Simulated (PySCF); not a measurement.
**Rn⁴⁰⁺, Rn⁴¹⁺: ionisation energy in even-tempered 18s12p9d4f3g**

Each state of radon is computed at each level; their differences give the ionisation energy. How far do the methods differ?

The numbers are computed with PySCF 2.14.0 (unrestricted determinants in a Gaussian basis, no spin-orbit coupling in the energies), except any that are marked as measured or tabulated.

## (1) What is computed

| Property | Result |
| --- | --- |
| Element | radon (Z = 86) |
| Basis | an even-tempered Gaussian basis (18 s from 4.3 bohr⁻², ratio 2.5; 12 p from 5.6 bohr⁻², ratio 2.5; 9 d from 5.6 bohr⁻², ratio 2.5; 4 f from 29 bohr⁻², ratio 2.7; 3 g from 43 bohr⁻², ratio 2.7) |
| Hamiltonian | no relativity, point nucleus |
| State 1 | Rn⁴⁰⁺: [Kr] 4d10, closed-shell 1S |
| State 2 | Rn⁴¹⁺: [Kr] 4d9, 2D determinant |
| Methods | UHF, LDA, PBE, PBE0, r2SCAN, B97-3, r2SCAN0, MP2 |
| Core shells frozen in the correlated runs | outer shells: [Ar] 3d10 (for Rn⁴⁰⁺) |

The outer shells:

Rn40+ [Kr] 4d10
```
[Kr] core
4d [↑↓][↑↓][↑↓][↑↓][↑↓]
```

Rn41+ [Kr] 4d9
```
[Kr] core
4d [↑↓][↑↓][↑↓][↑↓][↑ ]
```

The runs were made by one driver on top of PySCF. The scripts below sum up each run's settings (the driver also hands on starting orbitals that pick excited configurations, and frozen orbitals as a list rather than a count), and the logs come from the driver's own runs. The driver starts from symmetry-adapted Hartree-Fock orbitals, holds the occupation by maximum overlap and uses a logarithmic radial grid for functionals, so a plain start would take other cycles.

The integrals over 154 functions and the set-up took 1.1 s of CPU time.

## (2) Rn⁴⁰⁺: the ladder of methods

**UHF**

Contents of input.py:

```python
from pyscf import gto, scf, dft, mp, cc
mol = gto.M(atom="Rn 0 0 0", charge=40, spin=0, symmetry="D2h",
            basis=gto.etbs([(0, 18, 4.3, 2.5), (1, 12, 5.6, 2.5), (2, 9, 5.6, 2.5), (3, 4, 29, 2.7), (4, 3, 43, 2.7)]))
mf = scf.UHF(mol)
mf.irrep_nelec = {'Ag': (8, 8), 'B1g': (2, 2), 'B2g': (2, 2), 'B3g': (2, 2), 'B1u': (3, 3), 'B2u': (3, 3), 'B3u': (3, 3)}
mf.kernel()
```

Output:

```text
damping factor = 0
level_shift factor = 0
DIIS = <class 'pyscf.scf.diis.CDIIS'>
diis_start_cycle = 1
diis_space = 10
diis_damp = 0
SCF conv_tol = 1e-09
SCF conv_tol_grad = None
number electrons alpha = 23  beta = 23
cycle= 1 E= -20914.7922063581  delta_E= -8.37e-11  |g|= 1.79e-05  |ddm|= 8.04e-06
converged SCF energy = -20914.7922063581  <S^2> = -1.7763568e-14  2S+1 = 1
```

CPU time 13 s on a shared host, the integrals not counted.

The occupied shells:

```csv
shell,electrons,mean orbital energy (eV),spread (eV),rms radius (bohr)
1s,2,-89592.9,0,0.0203
2s,2,-16856.4,0,0.0799
2p,6,-16303.9,0,0.0686
3s,2,-5435.8,0,0.195
3p,6,-5174.2,0,0.187
3d,10,-4694.5,0,0.163
4s,2,-2389.8,0,0.392
4p,6,-2267.6,0,0.391
4d,10,-2046.5,0,0.382
```

⟨S²⟩ = 0.000, ⟨L²⟩ = 0.00.

Spin-orbit constants on these orbitals (cm⁻¹; bare nucleus, screened nucleus, mean field): 4p 581200, 567700, 559000; 4d 122700, 108400, 106000.

A non-relativistic calculation at this Z misses sizeable relativistic shifts. The p, d and f levels are scalar averages; spin-orbit coupling splits them strongly at this Z.

**LDA**

input.py, as changed from the run before:

```diff
@@ -3,3 +3,3 @@
             basis=gto.etbs([(0, 18, 4.3, 2.5), (1, 12, 5.6, 2.5), (2, 9, 5.6, 2.5), (3, 4, 29, 2.7), (4, 3, 43, 2.7)]))
-mf = scf.UHF(mol)
+mf = dft.UKS(mol, xc="LDA,VWN")
 mf.irrep_nelec = {'Ag': (8, 8), 'B1g': (2, 2), 'B2g': (2, 2), 'B3g': (2, 2), 'B1u': (3, 3), 'B2u': (3, 3), 'B3u': (3, 3)}
```

Output:

```text
damping factor = 0
level_shift factor = 0
DIIS = <class 'pyscf.scf.diis.CDIIS'>
diis_start_cycle = 1
diis_space = 10
diis_damp = 0
SCF conv_tol = 1e-09
SCF conv_tol_grad = None
number electrons alpha = 23  beta = 23
XC functionals = LDA,VWN
    P. A. M. Dirac.,  Math. Proc. Cambridge Philos. Soc. 26, 376 (1930)
    F. Bloch.,  Z. Phys. 57, 545 (1929)
    S. H. Vosko, L. Wilk, and M. Nusair.,  Can. J. Phys. 58, 1200 (1980)
cycle= 1 E= -20906.5172646773  delta_E= -0.035  |g|= 0.0684  |ddm|= 0.167
cycle= 2 E= -20906.517277724  delta_E= -1.3e-05  |g|= 0.00445  |ddm|= 0.00378
cycle= 3 E= -20906.5172778134  delta_E= -8.94e-08  |g|= 0.000127  |ddm|= 0.000342
cycle= 4 E= -20906.5172778137  delta_E= -2.58e-10  |g|= 3.34e-05  |ddm|= 1.71e-05
cycle= 5 E= -20906.5172778137  delta_E= 2.18e-11  |g|= 2.76e-08  |ddm|= 2.5e-06
converged SCF energy = -20906.5172778137  <S^2> = -2.4868996e-14  2S+1 = 1
```

CPU time 1.1 s on a shared host, the integrals not counted.

**PBE**

Contents of input.py:

```python
from pyscf import gto, scf, dft, mp, cc
mol = gto.M(atom="Rn 0 0 0", charge=40, spin=0, symmetry="D2h",
            basis=gto.etbs([(0, 18, 4.3, 2.5), (1, 12, 5.6, 2.5), (2, 9, 5.6, 2.5), (3, 4, 29, 2.7), (4, 3, 43, 2.7)]))
mf = dft.UKS(mol, xc="PBE")
mf.irrep_nelec = {'Ag': (8, 8), 'B1g': (2, 2), 'B2g': (2, 2), 'B3g': (2, 2), 'B1u': (3, 3), 'B2u': (3, 3), 'B3u': (3, 3)}
mf.kernel()
```

Output:

```text
damping factor = 0
level_shift factor = 0
DIIS = <class 'pyscf.scf.diis.CDIIS'>
diis_start_cycle = 1
diis_space = 10
diis_damp = 0
SCF conv_tol = 1e-09
SCF conv_tol_grad = None
number electrons alpha = 23  beta = 23
XC functionals = PBE
    J. P. Perdew, K. Burke, and M. Ernzerhof.,  Phys. Rev. Lett. 77, 3865 (1996)
    J. P. Perdew, K. Burke, and M. Ernzerhof.,  Phys. Rev. Lett. 78, 1396 (1997)
    J. P. Perdew, K. Burke, and M. Ernzerhof.,  Phys. Rev. Lett. 77, 3865 (1996)
    J. P. Perdew, K. Burke, and M. Ernzerhof.,  Phys. Rev. Lett. 78, 1396 (1997)
cycle= 1 E= -20916.4290123274  delta_E= -0.0192  |g|= 0.0335  |ddm|= 0.115
cycle= 2 E= -20916.4290286478  delta_E= -1.63e-05  |g|= 0.00708  |ddm|= 0.00554
cycle= 3 E= -20916.4290293075  delta_E= -6.6e-07  |g|= 0.000959  |ddm|= 0.000765
cycle= 4 E= -20916.4290293131  delta_E= -5.6e-09  |g|= 8.88e-06  |ddm|= 4.41e-05
cycle= 5 E= -20916.4290293131  delta_E= 1.46e-11  |g|= 1.1e-07  |ddm|= 9.31e-07
converged SCF energy = -20916.4290293131  <S^2> = -2.8421709e-14  2S+1 = 1
```

It used 1.6 s of CPU time after the integrals (shared host).

**PBE0**

Contents of input.py:

```python
from pyscf import gto, scf, dft, mp, cc
mol = gto.M(atom="Rn 0 0 0", charge=40, spin=0, symmetry="D2h",
            basis=gto.etbs([(0, 18, 4.3, 2.5), (1, 12, 5.6, 2.5), (2, 9, 5.6, 2.5), (3, 4, 29, 2.7), (4, 3, 43, 2.7)]))
mf = dft.UKS(mol, xc="PBE0")
mf.irrep_nelec = {'Ag': (8, 8), 'B1g': (2, 2), 'B2g': (2, 2), 'B3g': (2, 2), 'B1u': (3, 3), 'B2u': (3, 3), 'B3u': (3, 3)}
mf.kernel()
```

Output:

```text
damping factor = 0
level_shift factor = 0
DIIS = <class 'pyscf.scf.diis.CDIIS'>
diis_start_cycle = 1
diis_space = 10
diis_damp = 0
SCF conv_tol = 1e-09
SCF conv_tol_grad = None
number electrons alpha = 23  beta = 23
XC functionals = PBE0
    C. Adamo and V. Barone.,  J. Chem. Phys. 110, 6158 (1999)
    M. Ernzerhof and G. E. Scuseria.,  J. Chem. Phys. 110, 5029 (1999)
cycle= 1 E= -20916.7427491915  delta_E= -0.0106  |g|= 0.0262  |ddm|= 0.0805
cycle= 2 E= -20916.7427582188  delta_E= -9.03e-06  |g|= 0.00488  |ddm|= 0.00512
cycle= 3 E= -20916.7427585008  delta_E= -2.82e-07  |g|= 0.000668  |ddm|= 0.000456
cycle= 4 E= -20916.7427585036  delta_E= -2.81e-09  |g|= 1.09e-05  |ddm|= 3.35e-05
cycle= 5 E= -20916.7427585036  delta_E= 7.28e-12  |g|= 8.21e-08  |ddm|= 1.41e-06
converged SCF energy = -20916.7427585036  <S^2> = -1.7763568e-14  2S+1 = 1
```

It used 4.3 s of CPU time after the integrals (shared host).

**r2SCAN**

Contents of input.py:

```python
from pyscf import gto, scf, dft, mp, cc
mol = gto.M(atom="Rn 0 0 0", charge=40, spin=0, symmetry="D2h",
            basis=gto.etbs([(0, 18, 4.3, 2.5), (1, 12, 5.6, 2.5), (2, 9, 5.6, 2.5), (3, 4, 29, 2.7), (4, 3, 43, 2.7)]))
mf = dft.UKS(mol, xc="R2SCAN")
mf.irrep_nelec = {'Ag': (8, 8), 'B1g': (2, 2), 'B2g': (2, 2), 'B3g': (2, 2), 'B1u': (3, 3), 'B2u': (3, 3), 'B3u': (3, 3)}
mf.kernel()
```

Output:

```text
damping factor = 0
level_shift factor = 0
DIIS = <class 'pyscf.scf.diis.CDIIS'>
diis_start_cycle = 1
diis_space = 10
diis_damp = 0
SCF conv_tol = 1e-09
SCF conv_tol_grad = None
number electrons alpha = 23  beta = 23
XC functionals = R2SCAN
    J. W. Furness, A. D. Kaplan, J. Ning, J. P. Perdew, and J. Sun.,  J. Phys. Chem. Lett. 11, 8208-8215 (2020)
    J. W. Furness, A. D. Kaplan, J. Ning, J. P. Perdew, and J. Sun.,  J. Phys. Chem. Lett. 11, 9248-9248 (2020)
    J. W. Furness, A. D. Kaplan, J. Ning, J. P. Perdew, and J. Sun.,  J. Phys. Chem. Lett. 11, 8208-8215 (2020)
    J. W. Furness, A. D. Kaplan, J. Ning, J. P. Perdew, and J. Sun.,  J. Phys. Chem. Lett. 11, 9248-9248 (2020)
cycle= 1 E= -20917.0749286513  delta_E= -0.00932  |g|= 0.0181  |ddm|= 0.0739
cycle= 2 E= -20917.0749299266  delta_E= -1.28e-06  |g|= 0.00124  |ddm|= 0.00145
cycle= 3 E= -20917.0749299322  delta_E= -5.62e-09  |g|= 9.67e-05  |ddm|= 5.68e-05
cycle= 4 E= -20917.0749299323  delta_E= -2.91e-11  |g|= 7.69e-06  |ddm|= 4.07e-06
converged SCF energy = -20917.0749299323  <S^2> = -3.1974423e-14  2S+1 = 1
```

CPU time 2.6 s on a shared host, the integrals not counted.

**B97-3**

Contents of input.py:

```python
from pyscf import gto, scf, dft, mp, cc
mol = gto.M(atom="Rn 0 0 0", charge=40, spin=0, symmetry="D2h",
            basis=gto.etbs([(0, 18, 4.3, 2.5), (1, 12, 5.6, 2.5), (2, 9, 5.6, 2.5), (3, 4, 29, 2.7), (4, 3, 43, 2.7)]))
mf = dft.UKS(mol, xc="HYB_GGA_XC_B97_3")
mf.irrep_nelec = {'Ag': (8, 8), 'B1g': (2, 2), 'B2g': (2, 2), 'B3g': (2, 2), 'B1u': (3, 3), 'B2u': (3, 3), 'B3u': (3, 3)}
mf.kernel()
```

Output:

```text
damping factor = 0
level_shift factor = 0
DIIS = <class 'pyscf.scf.diis.CDIIS'>
diis_start_cycle = 1
diis_space = 10
diis_damp = 0
SCF conv_tol = 1e-09
SCF conv_tol_grad = None
number electrons alpha = 23  beta = 23
XC functionals = HYB_GGA_XC_B97_3
    T. W. Keal and D. J. Tozer.,  J. Chem. Phys. 123, 121103 (2005)
cycle= 1 E= -20916.5969801146  delta_E= -0.0113  |g|= 0.0336  |ddm|= 0.0776
cycle= 2 E= -20916.5969948262  delta_E= -1.47e-05  |g|= 0.00687  |ddm|= 0.00615
cycle= 3 E= -20916.596995339  delta_E= -5.13e-07  |g|= 0.000743  |ddm|= 0.000573
cycle= 4 E= -20916.5969953421  delta_E= -3.04e-09  |g|= 1.05e-05  |ddm|= 3.3e-05
cycle= 5 E= -20916.5969953421  delta_E= -2.18e-11  |g|= 8.57e-08  |ddm|= 1.37e-06
converged SCF energy = -20916.5969953421  <S^2> = -2.1316282e-14  2S+1 = 1
```

It used 4.3 s of CPU time after the integrals (shared host).

**r2SCAN0**

Contents of input.py:

```python
from pyscf import gto, scf, dft, mp, cc
mol = gto.M(atom="Rn 0 0 0", charge=40, spin=0, symmetry="D2h",
            basis=gto.etbs([(0, 18, 4.3, 2.5), (1, 12, 5.6, 2.5), (2, 9, 5.6, 2.5), (3, 4, 29, 2.7), (4, 3, 43, 2.7)]))
mf = dft.UKS(mol, xc="HYB_MGGA_XC_R2SCAN0")
mf.irrep_nelec = {'Ag': (8, 8), 'B1g': (2, 2), 'B2g': (2, 2), 'B3g': (2, 2), 'B1u': (3, 3), 'B2u': (3, 3), 'B3u': (3, 3)}
mf.kernel()
```

Output:

```text
damping factor = 0
level_shift factor = 0
DIIS = <class 'pyscf.scf.diis.CDIIS'>
diis_start_cycle = 1
diis_space = 10
diis_damp = 0
SCF conv_tol = 1e-09
SCF conv_tol_grad = None
number electrons alpha = 23  beta = 23
XC functionals = HYB_MGGA_XC_R2SCAN0
    M. Bursch, H. Neugebauer, S. Ehlert, and S. Grimme.,  J. Chem. Phys. 156, 134105 (2022)
cycle= 1 E= -20917.2278247032  delta_E= -0.00533  |g|= 0.0132  |ddm|= 0.0535
cycle= 2 E= -20917.2278255341  delta_E= -8.31e-07  |g|= 0.000528  |ddm|= 0.00181
cycle= 3 E= -20917.227825536  delta_E= -1.92e-09  |g|= 2.75e-05  |ddm|= 3.62e-05
cycle= 4 E= -20917.2278255361  delta_E= -2.18e-11  |g|= 5.56e-06  |ddm|= 3.88e-06
converged SCF energy = -20917.2278255361  <S^2> = -2.4868996e-14  2S+1 = 1
```

It used 4.9 s of CPU time after the integrals (shared host).

**MP2 (outer shells)**

Contents of input.py:

```python
from pyscf import gto, scf, dft, mp, cc
mol = gto.M(atom="Rn 0 0 0", charge=40, spin=0, symmetry="D2h",
            basis=gto.etbs([(0, 18, 4.3, 2.5), (1, 12, 5.6, 2.5), (2, 9, 5.6, 2.5), (3, 4, 29, 2.7), (4, 3, 43, 2.7)]))
mf = scf.UHF(mol)
mf.irrep_nelec = {'Ag': (8, 8), 'B1g': (2, 2), 'B2g': (2, 2), 'B3g': (2, 2), 'B1u': (3, 3), 'B2u': (3, 3), 'B3u': (3, 3)}
mf.kernel()
mp.UMP2(mf, frozen=14).kernel()
```

The driver printed no log here.

CPU time 2.3 s on a shared host, the integrals not counted.

With 18 electrons correlated, the MP2 correlation energy is -0.38673 hartree (-0.12894 same spin, -0.25778 opposite spin); the SCS form gives -0.35232. Largest pairs of shells: 4d-4d -0.2239, 4p-4d -0.0940, 4p-4p -0.0274, 4s-4d -0.0272, 4s-4p -0.0120.

Radial density 4πr²ρ of Rn⁴⁰⁺ at UHF:

```csv
r (bohr),density
0.000256,0.361
0.000431,0.992
0.000725,2.67
0.00122,6.93
0.00205,17.0
0.00345,37.9
0.00580,71.7
0.00976,105
0.0164,109
0.0276,108
0.0464,154
0.0781,139
0.131,146
0.221,70.4
0.372,69.6
0.625,6.16
1.05,0.0147
```

[end of part 1 of 2]
